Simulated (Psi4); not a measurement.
# CH4As (SMILES C[AsH]), step by step, part 2 of 2

Psi4 1.11.

### Step 4. The singlet cation: a geometry optimisation at PBEh-3c/def2-mSVP (density fitting) (run 3)

Input file input.dat:

```
memory 1600 mb

molecule {
  1 1
  C      0.022051    -0.370721    -0.432967
  As     0.319518     0.123174     1.455125
  H     -1.030822    -0.278704    -0.702572
  H      0.329142    -1.401809    -0.601073
  H      0.595848     0.271026    -1.102745
  H     -0.199461     1.535450     1.280881
  units angstrom
  symmetry c1
}


e_tot, wfn = optimize("pbeh-3c", return_wfn=True)
```

Run with:

```sh
$ psi4 -n 1 input.dat output.dat
```

output.dat:

```text
Psi4 1.11 release

gradient() will perform analytic gradient computation.

   => Loading Basis Set <=

    Name: DEF2-MSVP
    Role: ORBITAL
    Keyword: BASIS

   => PBEH3C: Empirical Dispersion <=

        s6 =       1.000000
        s8 =       0.000000
        a1 =       0.486000
        a2 =       4.500000

         ---------------------------------------------------------
                                   SCF
                              RKS Reference
                        1 Threads,   1525 MiB Core
         ---------------------------------------------------------

  ==> Geometry <==

    Molecular point group: c1
    Full point group: C1

    Geometry (in Angstrom), charge = 1, multiplicity = 1:

       Center              X                  Y                   Z               Mass
    ------------   -----------------  -----------------  -----------------  -----------------
         C           -0.240675416849    -0.424668586499    -1.562016993344    12.000000000000
         AS           0.056791583151     0.069226413501     0.326075006656    74.921594570000
         H           -1.293548416849    -0.332651586499    -1.831621993344     1.007825032230
         H            0.066415583151    -1.455756586499    -1.730122993344     1.007825032230
         H            0.333121583151     0.217078413501    -2.231794993344     1.007825032230
         H           -0.462187416849     1.481502413501     0.151831006656     1.007825032230

  Running in c1 symmetry.

  Rotational constants: A =      3.11778  B =      0.30745  C =      0.29521 [cm^-1]
  Rotational constants: A =  93468.67626  B =   9217.22083  C =   8850.13787 [MHz]
  Nuclear repulsion =   96.375019877739049

  Charge       = 1
  Multiplicity = 1
  Electrons    = 42
  Nalpha       = 21
  Nbeta        = 21

  ==> Algorithm <==

  SCF Algorithm Type is DF.
  DIIS enabled.
  MOM disabled.
  Fractional occupation disabled.
  Guess Type is SAD.
  Energy threshold   = 1.00e-08
  Density threshold  = 1.00e-08
  Integral threshold = 1.00e-12

  ==> Primary Basis <==

  Basis Set: DEF2-MSVP
    Blend: DEF2-MSVP
    Number of shells: 27
    Number of basis functions: 55
    Number of Cartesian functions: 59
    Spherical Harmonics?: true
    Max angular momentum: 2

  ==> DFT Potential <==

   => LibXC <=

    Version 7.1.2

   => Composite Functional: PBEH3C <=

    PBE Hybrid based 3C composite method with a small basis set, gCP and D3(BJ)

    Deriv               =              1
    GGA                 =           TRUE
    Meta                =          FALSE

    Exchange Hybrid     =           TRUE
    MP2 Hybrid          =          FALSE

   => Exchange Functionals <=

    0.5800     XC_GGA_X_PBE

   => Exact (HF) Exchange <=

    0.4200               HF

   => Correlation Functionals <=

    1.0000     XC_GGA_C_PBE

   => LibXC Density Thresholds  <==

    XC_GGA_C_PBE:  1.00E-12
    XC_GGA_X_PBE:  1.00E-15

   => Molecular Quadrature <=

    Radial Scheme          =       TREUTLER
    Pruning Scheme         =           NONE
    Nuclear Scheme         =       TREUTLER

    Blocking Scheme        =         OCTREE
    BS radius alpha        =              1
    Pruning alpha          =              1
    Radial Points          =             75
    Spherical Points       =            302
    Total Points           =         129854
    Total Blocks           =           1038
    Max Points             =            256
    Max Functions          =             55
    Weights Tolerance      =       1.00E-15

   => Loading Basis Set <=

    Name: (DEF2-MSVP AUX)
    Role: JKFIT
    Keyword: DF_BASIS_SCF

  ==> Integral Setup <==

  DFHelper Memory: AOs need 0.011 GiB; user supplied 0.954 GiB.
  SCF_SUBTYPE=INCORE selected. In-core MEM_DF algorithm will be used.
  Using in-core AOs.

  ==> MemDFJK: Density-Fitted J/K Matrices <==

    J tasked:                   Yes
    K tasked:                   Yes
    wK tasked:                   No
    Memory [MiB]:               976
    Algorithm:                 Core
    Schwarz Cutoff:           1E-12
    Mask sparsity (%):       0.9917
    Fitting Condition:        1E-10

   => Auxiliary Basis Set <=

  Basis Set: (DEF2-MSVP AUX)
    Blend: DEF2-UNIVERSAL-JKFIT
    Number of shells: 109
    Number of basis functions: 413
    Number of Cartesian functions: 540
    Spherical Harmonics?: true
    Max angular momentum: 5

  Cached 100.0% of DFT collocation blocks in 0.164 [GiB].

  Minimum eigenvalue in the overlap matrix is 1.7108926313E-02.
  Reciprocal condition number of the overlap matrix is 3.8539528808E-03.
    Using symmetric orthogonalization.

  ==> Pre-Iterations <==

  SCF Guess: Superposition of Atomic Densities via on-the-fly atomic UHF (no occupation information).

   -------------------------
    Irrep   Nso     Nmo
   -------------------------
     A         55      55
   -------------------------
    Total      55      55
   -------------------------

  ==> Iterations <==

                           Total Energy        Delta E     RMS |[F,P]|

[... 2 lines left out ...]
   @DF-RKS iter   2: -2274.29822213803300   -1.81382e-01   3.59288e-02 ADIIS/DIIS
[... 2 lines left out ...]
   @DF-RKS iter   5: -2274.88262236604805   -4.86056e-04   7.11381e-05 DIIS
[... 2 lines left out ...]
   @DF-RKS iter   8: -2274.88263098760535   -9.67157e-09   3.19328e-07 DIIS
[... 2 lines left out ...]
   @DF-RKS iter  11: -2274.88263098817743   -7.27596e-12   1.58283e-09 DIIS
[... 35 lines left out ...]
  @DF-RKS Final Energy: -2274.88263098817743
[... 5 lines left out ...]
    Two-Electron Energy =                1027.8750915040961900
[... 2 lines left out ...]
    VV10 Nonlocal Energy =                  0.0000000000000000
[... 16 lines left out ...]
 Dipole Y            :          0.8384665           -0.6677673            0.1706992
[... 125 lines left out ...]
	                                 ==> Convergence Check <==
[... 8 lines left out ...]
	  Convergence Criteria     1.00e-06 *    3.00e-04 *             o    1.20e-03 *             o~
[... 142 lines left out ...]
   @DF-RKS iter   0: -2274.90185425895470   -2.27490e+03   3.35713e-03
[... 2 lines left out ...]
   @DF-RKS iter   3: -2274.88457804319069   -5.60356e-05   3.21906e-05 DIIS
[... 2 lines left out ...]
   @DF-RKS iter   6: -2274.88458019071413   -1.73191e-08   6.04505e-07 DIIS
[... 2 lines left out ...]
   @DF-RKS iter   9: -2274.88458019173277    3.63798e-12   2.91699e-09 DIIS
[... 13 lines left out ...]
  @DF-RKS Final Energy: -2274.88458019173277
[... 5 lines left out ...]
    Two-Electron Energy =                1030.3116462505636264
[... 2 lines left out ...]
    VV10 Nonlocal Energy =                  0.0000000000000000
[... 16 lines left out ...]
 Dipole Y            :          0.7479465           -0.5730376            0.1749089
[... 94 lines left out ...]
	                                 ==> Convergence Check <==
[... 8 lines left out ...]
	  Convergence Criteria     1.00e-06 *    3.00e-04 *             o    1.20e-03 *             o
[... 94 lines left out ...]
   @DF-RKS iter   0: -2274.88395411805595   -2.27488e+03   3.84228e-04
[... 2 lines left out ...]
   @DF-RKS iter   3: -2274.88473306734568   -9.26584e-07   5.35772e-06 DIIS
[... 2 lines left out ...]
   @DF-RKS iter   6: -2274.88473312770384   -6.03904e-10   2.04637e-07 DIIS
[... 2 lines left out ...]
  Energy and wave function converged.
[... 16 lines left out ...]
    Nuclear Repulsion Energy =             98.8381353865720342
[... 2 lines left out ...]
    DFT Exchange-Correlation Energy =     -51.9938680191106783
[... 2 lines left out ...]
    Total Energy =                      -2274.8847331277952435
[... 16 lines left out ...]
 Dipole Z            :          7.1587025           -7.7821753           -0.6234727
[... 95 lines left out ...]
	Measures of convergence in internal coordinates in au.
[... 79 lines left out ...]
    Weights Tolerance      =       1.00E-15
[... 33 lines left out ...]
   @DF-RKS iter   1: -2274.88474481712274   -3.48945e-04   1.91918e-05 DIIS
[... 2 lines left out ...]
   @DF-RKS iter   4: -2274.88474592692046   -1.46179e-08   8.08018e-07 DIIS
[... 2 lines left out ...]
   @DF-RKS iter   7: -2274.88474592932653   -9.54969e-12   9.06753e-09 DIIS
[... 13 lines left out ...]
  @DF-RKS Final Energy: -2274.88474592932653
[... 5 lines left out ...]
    Two-Electron Energy =                1030.4021584047602573
[... 2 lines left out ...]
    VV10 Nonlocal Energy =                  0.0000000000000000
[... 16 lines left out ...]
 Dipole Y            :          0.7597125           -0.5797086            0.1800039
[... 94 lines left out ...]
	                                 ==> Convergence Check <==
[... 8 lines left out ...]
	  Convergence Criteria     1.00e-06 *    3.00e-04 *             o    1.20e-03 *             o
[... 94 lines left out ...]
   @DF-RKS iter   0: -2274.88475966638771   -2.27488e+03   2.33658e-05
[... 2 lines left out ...]
   @DF-RKS iter   3: -2274.88474682503556   -9.01582e-09   5.61669e-07 DIIS
[... 2 lines left out ...]
   @DF-RKS iter   6: -2274.88474682622655   -2.13731e-11   1.68968e-08 DIIS
[... 30 lines left out ...]
    Final Occupation by Irrep:
[... 5 lines left out ...]
  @DF-RKS Final Energy: -2274.88474682622564

   => Energetics <=

    Nuclear Repulsion Energy =             98.8483476301551462
    One-Electron Energy =               -3352.1410996841782435
    Two-Electron Energy =                1030.3933140021492818
    DFT Exchange-Correlation Energy =     -51.9937951974248023
    Empirical Dispersion Energy =           0.0084864230728076
    VV10 Nonlocal Energy =                  0.0000000000000000
    Total Energy =                      -2274.8847468262251823

Computation Completed

Properties will be evaluated at   0.000000,   0.000000,   0.000000 [a0]

Properties computed using the SCF density matrix

 Multipole Moments:

 ------------------------------------------------------------------------------------
     Multipole            Electronic (a.u.)      Nuclear  (a.u.)        Total (a.u.)
 ------------------------------------------------------------------------------------

 L = 1.  Multiply by 2.5417464519 to convert [e a0] to [Debye]
 Dipole X            :          1.5073645           -1.7226292           -0.2152647
 Dipole Y            :          0.7643503           -0.5841658            0.1801845
 Dipole Z            :          7.1738424           -7.8012447           -0.6274022
 Magnitude           :                                                    0.6873419

 ------------------------------------------------------------------------------------

	total time  =          5 seconds =       0.08 minutes

         ------------------------------------------------------------
                                   SCF GRAD
         ------------------------------------------------------------

  ==> Geometry <==

    Molecular point group: c1
    Full point group: C1

    Geometry (in Angstrom), charge = 1, multiplicity = 1:

       Center              X                  Y                   Z               Mass
    ------------   -----------------  -----------------  -----------------  -----------------
         C           -0.223076093875    -0.432600783109    -1.500388944748    12.000000000000
         AS           0.053924884002     0.069289649021     0.314243305063    74.921594570000
         H           -1.280060880229    -0.280806245615    -1.769269270641     1.007825032230
         H            0.073604765627    -1.458849910551    -1.702487680522     1.007825032230
         H            0.319700331596     0.259333966353    -2.163058477686     1.007825032230
         H           -0.465884929728     1.480241228818     0.138879146089     1.007825032230

  Nuclear repulsion =   98.848347630155146

   => Molecular Quadrature <=

    Radial Scheme          =       TREUTLER
    Pruning Scheme         =           NONE
    Nuclear Scheme         =       TREUTLER

    Blocking Scheme        =         OCTREE
    BS radius alpha        =              1
    Pruning alpha          =              1
    Radial Points          =             75
    Spherical Points       =            302
    Total Points           =         129747
    Total Blocks           =           1037
    Max Points             =            256
    Max Functions          =             55
    Weights Tolerance      =       1.00E-15

  -Total Gradient:
     Atom            X                  Y                   Z
    ------   -----------------  -----------------  -----------------
       1        0.000021785532    -0.000045374813    -0.000068930208
       2       -0.000003202576     0.000024371527     0.000024928940
       3       -0.000001007059     0.000012489774     0.000018239749
       4       -0.000008115860     0.000002279344     0.000006511096
       5       -0.000007366557     0.000008890719     0.000020004567
       6       -0.000000417459     0.000001227780     0.000011420681

	total time  =          2 seconds =       0.03 minutes

    			-----------------------------------------

    			 OPTKING 3.0: for geometry optimizations

    			        with contributions from

    			-----------------------------------------

	                            ===> Fragment 1 <==

	 Z (Atomic Numbers)          Masses                          Geom
	       6.000000            12.000000         -0.42155272 -0.81749700 -2.83532419
	      33.000000            74.921595          0.10190326  0.13093846  0.59383378
	       1.000000             1.007825         -2.41896449 -0.53064690 -3.34343436
	       1.000000             1.007825          0.13909285 -2.75682679 -3.21723545
	       1.000000             1.007825          0.60414607  0.49007017 -4.08758812
	       1.000000             1.007825         -0.88039492  2.79725052  0.26244355

	 - Coordinate -           - BOHR/RAD -       - ANG/DEG -
	 R(1,2)           =         3.596201           1.903028
	 R(1,3)           =         2.080892           1.101161
	 R(1,4)           =         2.054551           1.087222
[... 11 lines of this table left out ...]
	 D(5,1,2,6)       =         0.989985          56.721941

	        --- Internal Coordinate Step in ANG or DEG, aJ/ANG or AJ/DEG ---
	-------------------------------------------------------------------------------
	           Coordinate      Previous         Force          Change          New
	           ----------      --------        ------          ------        ------
	               R(1,2)       1.90303       -0.00030       -0.00012       1.90291
	               R(1,3)       1.10116        0.00001        0.00000       1.10116
	               R(1,4)       1.08722        0.00004        0.00001       1.08723
[... 11 lines of this table left out ...]
	           D(5,1,2,6)      56.72194        0.00000       -0.05373      56.66821
	-------------------------------------------------------------------------------

	                                 ==> Convergence Check <==

	Measures of convergence in internal coordinates in au.

	Criteria marked as inactive (o), active & met (*), and active & unmet ( ).

	----------------------------------------------------------------------------------------------
	   Step    Total Energy     Delta E     Max Force     RMS Force      Max Disp      RMS Disp
	----------------------------------------------------------------------------------------------
	  Convergence Criteria     1.00e-06 *    3.00e-04 *             o    1.20e-03 *             o
	----------------------------------------------------------------------------------------------
	     5   -2274.88474683   -8.97e-07 *    3.61e-05 *    1.67e-05 o    1.12e-03 *    4.83e-04 o  ~
	----------------------------------------------------------------------------------------------

Next Geometry in Ang
	Fragment 1 (Ang)

	    C  -0.2231935332  -0.4325555951  -1.5002824418
	   As   0.0534963650   0.0690934487   0.3143429171
	    H  -1.2801711728  -0.2811697169  -1.7694364023
	    H   0.0738941588  -1.4586723803  -1.7025027383
	    H   0.3194739147   0.2595232311  -2.1629177541
	    H  -0.4652916551   1.4803889174   0.1387144969

    Final optimized geometry and variables:
    Molecular point group: c1
    Full point group: C1

    Geometry (in Angstrom), charge = 1, multiplicity = 1:

    C           -0.223076093875    -0.432600783109    -1.500388944748
    AS           0.053924884002     0.069289649021     0.314243305063
    H           -1.280060880229    -0.280806245615    -1.769269270641
    H            0.073604765627    -1.458849910551    -1.702487680522
    H            0.319700331596     0.259333966353    -2.163058477686
    H           -0.465884929728     1.480241228818     0.138879146089

    Psi4 run time: 0:00:39.56

[set-up sections that repeat, and orbital energies of the middle runs, are left out above]
```

The script printed:

```text
Optimizer: Optimization complete!
```

Run time: 42 s. Hardware: 1 thread of AMD EPYC, shared host; peak memory 0.44 GiB.

Step by step:

```
step  energy from the first frame kept (eV)  largest force (eV/Å)
   0                                 0.0000                1.1807
   1                                -0.0530                0.4144
   2                                -0.0572                0.0813
   3                                -0.0576                0.0108
   4                                -0.0576                0.0044
```

After the run. Bond lengths: C1–As2 1.903 Å, C1–H3 1.101 Å, C1–H4 1.087 Å, C1–H5 1.101 Å, As2–H6 1.514 Å. Angles: C1–As2–H6 94.9°, As2–C1–H3 109.6°, As2–C1–H4 112.7°, As2–C1–H5 109.7°, H3–C1–H4 110.3°, H3–C1–H5 103.9°, H4–C1–H5 110.3°.

### Step 5. A single-point energy at UPBEh-3c/def2-mSVP (density fitting) (run 4)

Input file job.in:

```
memory 1600 MB

molecule {
  0 2
  C      0.07492764    -0.71555047    -0.70172901
  As     0.59838367     0.23288418     2.72742849
  H     -1.92248264    -0.42870138    -1.20983857
  H      0.63557348    -2.65488001    -1.08364077
  H      1.10062752     0.59201718    -1.95399193
  H     -0.38391487     2.89919703     2.39603856
  units au
}

set {
  reference uks
}

e, wfn = energy("pbeh-3c", return_wfn=True)
```

Run with:

```sh
$ psi4 -n 1 job.in job.out
```

job.out (excerpt; [...] marks lines left out):

```text
[...]
  Running in c1 symmetry.
[...]
  Nuclear repulsion =   98.848361939550571
[...]
  Multiplicity = 2
[...]
  Nalpha       = 22
  Nbeta        = 21
[...]
    Number of basis functions: 55
[...]
   @DF-UKS iter   1: -2274.23221935330776   -2.65976e+00   3.89032e-02 ADIIS/DIIS
[...]
   @DF-UKS iter   9: -2275.20737839289086   -2.50939e-08   6.74146e-07 DIIS
[...]
   @S^2 Observed:                7.548411058E-01
[...]
    Orbital Energies [Eh]
    ---------------------
    Alpha Occupied:
       1A   -427.416730     2A    -54.465828     3A    -48.646323
       4A    -48.644120     5A    -48.643143     6A    -10.443959
       7A     -7.275618     8A     -5.283372     9A     -5.278959
      10A     -5.275027    11A     -1.773294    12A     -1.772421
      13A     -1.769246    14A     -1.769101    15A     -1.766514
      16A     -0.813030    17A     -0.645286    18A     -0.486013
      19A     -0.470311    20A     -0.397107    21A     -0.321784
      22A     -0.256124
    Alpha Virtual:
      23A      0.063439    24A      0.118180    25A      0.167219
[...]
  @DF-UKS Final Energy: -2275.20737839289086
   => Energetics <=
    Nuclear Repulsion Energy =             98.8483619395505713
    One-Electron Energy =               -3365.1363545293766038
    Two-Electron Energy =                1043.2576754887536481
    DFT Exchange-Correlation Energy =     -52.1855477235235199
    Empirical Dispersion Energy =           0.0084864317051273
    VV10 Nonlocal Energy =                  0.0000000000000000
    Total Energy =                      -2275.2073783928908597
[...]
 Multipole Moments:
 ------------------------------------------------------------------------------------
     Multipole            Electronic (a.u.)      Nuclear  (a.u.)        Total (a.u.)
 ------------------------------------------------------------------------------------
 L = 1.  Multiply by 2.5417464519 to convert [e a0] to [Debye]
 Dipole X            :          1.5878033           -1.7226280           -0.1348246
 Dipole Y            :          0.6309752           -0.5841640            0.0468112
 Dipole Z            :          7.3177057           -7.8012430           -0.4835373
 Magnitude           :                                                    0.5041600
[...]
```

Wall time 14 s (1 thread of AMD EPYC, shared host); peak memory 0.4 GiB.

### Step 6. Outcome

What follows sums up all 2 parts.

| quantity | value |
| --- | --- |
| run 1, UPBEh-3c/def2-mSVP: total energy at the end | -2275.20988 Eh |
| run 1, UPBEh-3c/def2-mSVP: dipole moment | 1.10 D |
| run 1, UPBEh-3c/def2-mSVP: HOMO energy (highest over α and β) | -7.10 eV |
| run 1, UPBEh-3c/def2-mSVP: LUMO energy (lowest over α and β) | -1.96 eV |
| run 1, UPBEh-3c/def2-mSVP: ⟨S²⟩ | 0.755 |
| singlet cation, run 2: total energy | -2274.88263 Eh |
| singlet cation, run 2: HOMO energy | -15.99 eV |
| singlet cation, run 2: LUMO energy | -10.61 eV |
| singlet cation, run 2: HOMO–LUMO gap | 5.38 eV |
| singlet cation, run 3: total energy at the end | -2274.88475 Eh |
| singlet cation, run 3: HOMO energy | -15.93 eV |
| singlet cation, run 3: LUMO energy | -10.49 eV |
| singlet cation, run 3: HOMO–LUMO gap | 5.44 eV |
| run 4, UPBEh-3c/def2-mSVP: total energy | -2275.20738 Eh |
| run 4, UPBEh-3c/def2-mSVP: dipole moment | 1.28 D |
| run 4, UPBEh-3c/def2-mSVP: HOMO energy (highest over α and β) | -6.97 eV |
| run 4, UPBEh-3c/def2-mSVP: LUMO energy (lowest over α and β) | -1.88 eV |
| adiabatic ionisation energy (to the singlet cation, no zero-point term) | 8.847 eV |

The adiabatic ionisation energy (to the singlet cation, no zero-point term) is 8.85 eV (204 kcal/mol). The optimisation (run 1, UPBEh-3c/def2-mSVP) took 7 steps and changed the energy by -0.005 eV. The optimisation (singlet cation, run 3) took 5 steps and changed the energy by -0.058 eV.
